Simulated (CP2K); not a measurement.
# C3H6SSi (SMILES CC#CS[SiH3]): GFN1-xTB

What is the vertical singlet–triplet gap of C3H6SSi at GFN1-xTB? 

The calculation is run with CP2K 2026.2.

1 further run of the same task is left out (set aside as unsound or not needed).

## (1) The system as given

C3H6SSi: 11 atoms, total charge 0, spin state singlet. As SMILES, `CC#CS[SiH3]`. The coordinates come from a GFN2-xTB relaxation.

Bond lengths: C1–C2 1.447 Å, C2–C3 1.202 Å, C3–S4 1.694 Å, S4–Si5 2.153 Å, C1–H6 1.090 Å, C1–H7 1.090 Å, C1–H8 1.090 Å, Si5–H9 1.457 Å, Si5–H10 1.457 Å, Si5–H11 1.453 Å. Some angles: C1–C2–C3 178.4°, C2–C3–S4 176.8°, C3–S4–Si5 98.5°, C2–C1–H6 110.1°, C2–C1–H7 109.9°, C2–C1–H8 110.0°, S4–Si5–H9 108.1°, S4–Si5–H10 108.3°, S4–Si5–H11 101.9°, H6–C1–H7 108.9°.

## (2) Energy and gradient at GFN1-xTB

qs.inp reads:

```
&global
   project qs
   run_type ENERGY_FORCE
   print_level MEDIUM
&end global

&force_eval
   method Quickstep
   &dft
      charge 0
      multiplicity 1
      &qs
         method XTB
         eps_default 1.0E-10
         &xtb
            gfn_type 1
            check_atomic_charges F
         &end xtb
      &end qs
      &poisson
         periodic NONE
         poisson_solver ANALYTIC
      &end poisson
      &scf
         scf_guess ATOMIC
         eps_scf 1.0E-07
         max_scf 80
         added_mos 8
         &diagonalization
            algorithm STANDARD
         &end diagonalization
         &mixing
            method DIRECT_P_MIXING
            alpha 0.4
         &end mixing
      &end scf
      &print
         &moments
            periodic F
            reference COM
            max_moment 1
         &end moments
         &mo ON
            energies T
            occupation_numbers T
            ndigits 6
            &each
               qs_scf 0
            &end each
            add_last NUMERIC
         &end mo
         &hirshfeld OFF
         &end hirshfeld
      &end print
   &end dft
   &subsys
      &cell
         abc [angstrom] 10.4 11.1 14.6
         periodic NONE
      &end cell
      &coord
         UNIT bohr
         C     -0.1027633    -1.5400512     4.5835685
         C     -0.0097699    -1.6060404     1.8521017
         C      0.0503990    -1.5995587    -0.4182342
         S      0.1495718    -1.7688592    -3.6127973
         Si     0.0833369     2.2157795    -4.4302172
         H     -1.8019294    -2.4905834     5.2554228
         H     -0.1267817     0.4128107     5.2371870
         H      1.5485361    -2.4875599     5.3688442
         H     -2.2478859     3.2596075    -3.4009212
         H      2.2903670     3.3730855    -3.2597398
         H      0.1669384     2.2313697    -7.1751956
      &end coord
      &topology
         &center_coordinates
         &end center_coordinates
      &end topology
   &end subsys
   &print
      &forces ON
      &end forces
   &end print
&end force_eval
```

Command:

```sh
OMP_NUM_THREADS=1 cp2k.psmp qs.inp > qs.out
```

Log:

```text
CP2K| version string:                                       CP2K version 2026.2
[...]
 GLOBAL| Method name                                                        CP2K
[...]
 GLOBAL| Run type                                                   ENERGY_FORCE
[...]
                             - Atoms:                                         11
[...]
                             - Spherical basis functions:                     42
[...]
 Number of electrons:                                                         28
[...]
     1 P_Mix/Diag. 0.40E+00    0.0     0.35885259       -15.0934582942 -1.51E+01
[...]
    22 DIIS/Diag.  0.16E-06    0.0     0.00000010       -15.1135392856 -5.33E-15
  *** SCF run converged in    22 steps ***
[...]
 TB_DIPOLE| Moment [Debye]         -0.03469028       0.45454386       0.80031073
 TB_DIPOLE| Derivative [a.u.]       0.00000000       0.00000000       0.00000000
[...]
 ENERGY| Total FORCE_EVAL ( QS ) energy [hartree]            -15.113539285611271
 FORCES| Atomic forces [hartree/bohr]
 FORCES|   Atom     x               y               z               |f|
 FORCES|      1 -5.90246795E-05 -8.27503343E-04  4.23828006E-03   4.31871087E-03
 FORCES|      2 -1.42466551E-04  1.39787459E-03 -2.15160844E-03   2.56977995E-03
 FORCES|      3  1.29921346E-04 -7.68431774E-04 -1.72529076E-03   1.89314425E-03
 FORCES|      4 -8.60658653E-06  1.63197868E-02 -8.95293700E-03   1.86142579E-02
 FORCES|      5  1.77118090E-04 -2.48518433E-02  6.94440660E-03   2.58044622E-02
 FORCES|      6 -1.02402022E-03 -4.93127901E-04  1.72949601E-03   2.06952868E-03
 FORCES|      7 -3.25973143E-05  1.05980776E-03  1.41926198E-03   1.77159804E-03
 FORCES|      8  9.48696919E-04 -4.98098979E-04  1.86434968E-03   2.15033211E-03
 FORCES|      9  3.44299826E-03  2.76946270E-03 -2.81988513E-03   5.24174711E-03
 FORCES|     10 -3.29797375E-03  2.52060494E-03 -3.00209420E-03   5.12275802E-03
 FORCES|     11 -1.34045508E-04  3.37146851E-03  2.45602121E-03   4.17334497E-03
 FORCES| Sum     1.46882289E-16  1.22731686E-16 -3.59521440E-16
 FORCES| Total atomic force                                       4.07299816E-16
[...]
```

It took 1.4 s on 1 thread of AMD EPYC 7R43 (Zen 3), shared host; peak memory 0.19 GiB.

## (3) The triplet at the same level

job.inp reads:

```
&GLOBAL
   PROJECT_NAME job
   RUN_TYPE ENERGY_FORCE
   PRINT_LEVEL MEDIUM
&END GLOBAL

&FORCE_EVAL
   METHOD Quickstep
   &DFT
      MULTIPLICITY 3
      LSD T
      &QS
         METHOD XTB
         EPS_DEFAULT 1.0E-10
         &XTB
            GFN_TYPE 1
            CHECK_ATOMIC_CHARGES F
         &END XTB
      &END QS
      # no periodic images
      &POISSON
         PERIODIC NONE
         POISSON_SOLVER ANALYTIC
      &END POISSON
      &SCF
         SCF_GUESS ATOMIC
         EPS_SCF 1.0E-07
         MAX_SCF 50
         &OT
            MINIMIZER CG
            PRECONDITIONER FULL_ALL
         &END OT
         &OUTER_SCF
            EPS_SCF 1.0E-07
            MAX_SCF 10
         &END OUTER_SCF
      &END SCF
      &PRINT
         &MOMENTS
            PERIODIC F
            REFERENCE COM
            MAX_MOMENT 1
         &END MOMENTS
         &MO_CUBES
            NLUMO 3
            NHOMO -1
            WRITE_CUBE F
         &END MO_CUBES
         &HIRSHFELD OFF
         &END HIRSHFELD
      &END PRINT
   &END DFT
   # structure
   &SUBSYS
      &CELL
         ABC 10.4 11.1 14.6
         PERIODIC NONE
      &END CELL
      &COORD
         UNIT bohr
         C     -0.1027633    -1.5400512     4.5835685
         C     -0.0097699    -1.6060404     1.8521017
         C      0.0503990    -1.5995587    -0.4182342
         S      0.1495718    -1.7688592    -3.6127973
         Si     0.0833369     2.2157795    -4.4302172
         H     -1.8019294    -2.4905834     5.2554228
         H     -0.1267817     0.4128107     5.2371870
         H      1.5485361    -2.4875599     5.3688442
         H     -2.2478859     3.2596075    -3.4009212
         H      2.2903670     3.3730855    -3.2597398
         H      0.1669384     2.2313697    -7.1751956
      &END COORD
      &TOPOLOGY
         &CENTER_COORDINATES
         &END CENTER_COORDINATES
      &END TOPOLOGY
   &END SUBSYS
   # extra output
   &PRINT
      &FORCES ON
      &END FORCES
   &END PRINT
&END FORCE_EVAL
```

Command:

```sh
OMP_NUM_THREADS=1 cp2k.psmp job.inp > job.out
```

Log:

```text
CP2K| version string:                                       CP2K version 2026.2
[...]
 GLOBAL| Method name                                                        CP2K
[...]
 GLOBAL| Run type                                                   ENERGY_FORCE
[...]
                             - Atoms:                                         11
[...]
                             - Spherical basis functions:                     42
[...]
 Number of electrons:                                                         15
[...]
     1 OT CG       0.15E+00    0.0     0.00699009       -14.9112470232 -1.49E+01
[...]
    19 OT CG       0.36E+00    0.0     0.00000008       -14.9164786155 -5.54E-12
  *** SCF run converged in    19 steps ***
[...]
 TB_DIPOLE| Moment [Debye]         -0.04004706      -0.75669717       1.62848570
 TB_DIPOLE| Derivative [a.u.]       0.00000000       0.00000000       0.00000000
[...]
 ENERGY| Total FORCE_EVAL ( QS ) energy [hartree]            -14.916478615548256
 FORCES| Atomic forces [hartree/bohr]
 FORCES|   Atom     x               y               z               |f|
 FORCES|      1  4.12971026E-04  1.10642503E-02 -7.24333602E-03   1.32308010E-02
 FORCES|      2 -4.34364546E-03 -8.74466166E-03  1.47863954E-01   1.48185982E-01
 FORCES|      3  5.77492784E-03 -2.14022506E-02 -1.86914139E-01   1.88224072E-01
 FORCES|      4 -1.76401370E-03  1.01864033E-02  5.22371140E-02   5.32502642E-02
 FORCES|      5  1.96743444E-04  3.37136572E-03 -1.31219124E-02   1.35495166E-02
 FORCES|      6 -5.93677021E-04 -2.11332328E-03  7.34996743E-04   2.31490991E-03
 FORCES|      7 -3.68605732E-04  4.81818611E-03  9.04767011E-03   1.02572473E-02
 FORCES|      8  6.13428594E-04 -2.21333612E-03  1.09788209E-03   2.54568194E-03
 FORCES|      9  1.82394631E-03 -2.68283018E-03 -2.42309504E-03   4.04916627E-03
 FORCES|     10 -1.47791924E-03 -2.80437819E-03 -2.49704104E-03   4.03534339E-03
 FORCES|     11 -2.74156060E-04  1.05205747E-02  1.21790626E-03   1.05943829E-02
 FORCES| Sum    -1.72713406E-16  2.77555756E-17 -4.89842542E-16
 FORCES| Total atomic force                                       5.20140373E-16
[...]
```

Run time: 2 s. Hardware: 1 thread of AMD EPYC 7R43 (Zen 3), shared host; peak memory 0.19 GiB.

## (4) Summary of results

Level: GFN1-xTB.

| quantity | value |
| --- | --- |
| singlet: total energy | -15.11354 Eh |
| singlet: dipole moment (from atomic charges alone) | 0.92 D |
| singlet: HOMO energy | -11.07 eV |
| singlet: LUMO energy | -5.88 eV |
| singlet: HOMO–LUMO gap | 5.19 eV |
| singlet: dispersion energy | -10.52 kJ/mol |
| singlet: largest force on an atom | 1.327 eV/Å |
| triplet: total energy | -14.91648 Eh |
| triplet: dipole moment (from atomic charges alone) | 1.80 D |
| triplet: HOMO energy (highest over α and β) | -5.93 eV |
| triplet: dispersion energy | -10.52 kJ/mol |
| triplet: largest force on an atom | 9.679 eV/Å |
| vertical energy of the triplet above the singlet | 5.362 eV |

**Reading.** The method runs without spin polarisation, so open shells lack the exchange term that lowers high spin: such gaps come out too high and can have the wrong sign. The largest force (singlet) is 1.33 eV/Å: the shape isn't a stationary point for this species at this level. At this shape the triplet lies 5.36 eV (517 kJ/mol) above the singlet. The dipole (singlet) comes from point charges on the atoms alone, without atomic dipoles, so it is partial. The dipole (triplet) comes from point charges on the atoms alone, without atomic dipoles, so it is partial.
